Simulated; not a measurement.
# NClO (nitrosyl chloride): SVWN5/STO-3G

Aim: the electronic atomisation energy of NClO (nitrosyl chloride) at SVWN5/STO-3G, from 4 runs. 

The calculation is run with an electronic-structure code.

51 further runs of the same task are left out: 3 that didn't finish, 48 set aside as unsound or not needed.

### 1 Starting point

NClO: 3 atoms, total charge 0, spin state singlet. SMILES: `O=NCl`. Geometry: relaxed at GFN2-xTB.

Bond lengths: O1–N2 1.163 Å, N2–Cl3 1.793 Å. Angles: O1–N2–Cl3 115.6°.

### 2 The energy at SVWN5/STO-3G

molecule.yaml

```yaml
crystal:
  periodic: [false, false, false]
  atoms:
    - symbol: O
      position_ang: [0.995450, -0.326040, 0.512650]
    - symbol: "N"
      position_ang: [0.005860, -0.551390, -0.056070]
    - symbol: Cl
      position_ang: [-1.001310, 0.877440, -0.456580]
basis:
  gaussian:
    orbitals: STO-3G
hamiltonian:
  xc: {name: SVWN5}
accuracy: high
```

Command:

```sh
dft run molecule.yaml --threads 1 --pin off --max-ram 2610MiB --events-out events.jsonl --progress --plain --runs-dir runs
```

The log of the run:

```text
Warning: RAYON_NUM_THREADS=1 ignored (pool sized by the plan → 1); use --threads N
Functional definition: SVWN5
  name "SVWN5"
  exchange = slater_x
  correlation = vwn5_c
328 factors; integrals over basis functions are off by at most 3.2e-8 eV
mean field evaluation 1: about -15802.9939 eV, gradient 1.9e1 eV
mean field evaluation 2: about -15753.0303 eV, gradient 9.5e1 eV
mean field evaluation 4: about -15804.8573 eV, gradient 8.9e0 eV
mean field evaluation 8: about -15805.0091 eV, gradient 1.5e-1 eV
mean field evaluation 16: about -15805.0092 eV, gradient 1.4e-5 eV
mean field -15805.00922210 eV, -580.8233758921 hartree, gradient 6.9e-9 eV, S^2 0.000000; 0 other end points of the search recorded, 0 dependent functions left out
reference -15805.00922314 eV, -580.8233759302 hartree; 16, 16 occupied and 3, 3 virtual orbitals, 328 factors
Total energy: -15805.00922314 eV, -580.8233759302 hartree
```

Run time: 0.6 s. Hardware: 1 thread of Arm Neoverse V1, shared host.

### 3 The Cl atom, same level

in.yaml

```yaml
crystal:
  periodic: [false, false, false]
  atoms:
    - {symbol: Cl, position_ang: [0.000000, 0.000000, 0.000000]}
basis:
  gaussian:
    orbitals: STO-3G
magnetization:
  spin_polarized: true
  initial_magnetization: 1
accuracy: high
hamiltonian:
  xc: {name: SVWN5}
```

Run the same way, it converges to -453.57554 Eh (log not shown).

### 4 The N atom at the same level

input.yaml

```yaml
crystal:
  periodic: [false, false, false]
  atoms:
    - {symbol: N, position_ang: [0.000000, 0.000000, 0.000000]}
basis:
  gaussian:
    orbitals: STO-3G
magnetization:
  spin_polarized: true
  initial_magnetization: 3
accuracy: high
hamiltonian:
  xc: {name: SVWN5}
```

Run the same way, it converges to -53.40706 Eh (log not shown).

### 5 The O atom at the same level

run.yaml

```yaml
crystal:
  periodic: [false, false, false]
  atoms:
    - {symbol: O, position_ang: [0.000000, 0.000000, 0.000000]}
basis:
  gaussian:
    orbitals: STO-3G
hamiltonian:
  xc: {name: SVWN5}
magnetization:
  spin_polarized: true
  initial_magnetization: 2
accuracy: high
```

Run the same way, it converges to -73.45137 Eh (log not shown).

### 6 Outcome

Level: SVWN5/STO-3G.

```
                     quantity          value
       molecule: total energy  -580.82338 Eh
        Cl atom: total energy  -453.57554 Eh
                Cl atom: ⟨S²⟩          0.750
         N atom: total energy   -53.40706 Eh
                 N atom: ⟨S²⟩          3.750
         O atom: total energy   -73.45137 Eh
                 O atom: ⟨S²⟩          2.000
electronic atomisation energy      10.596 eV
```

**Reading.** Taking the molecule apart into free atoms costs 10.60 eV (244 kcal/mol), before zero-point energy and without spin-orbit coupling. In a minimal basis such a difference can be off by several eV, whatever the method.
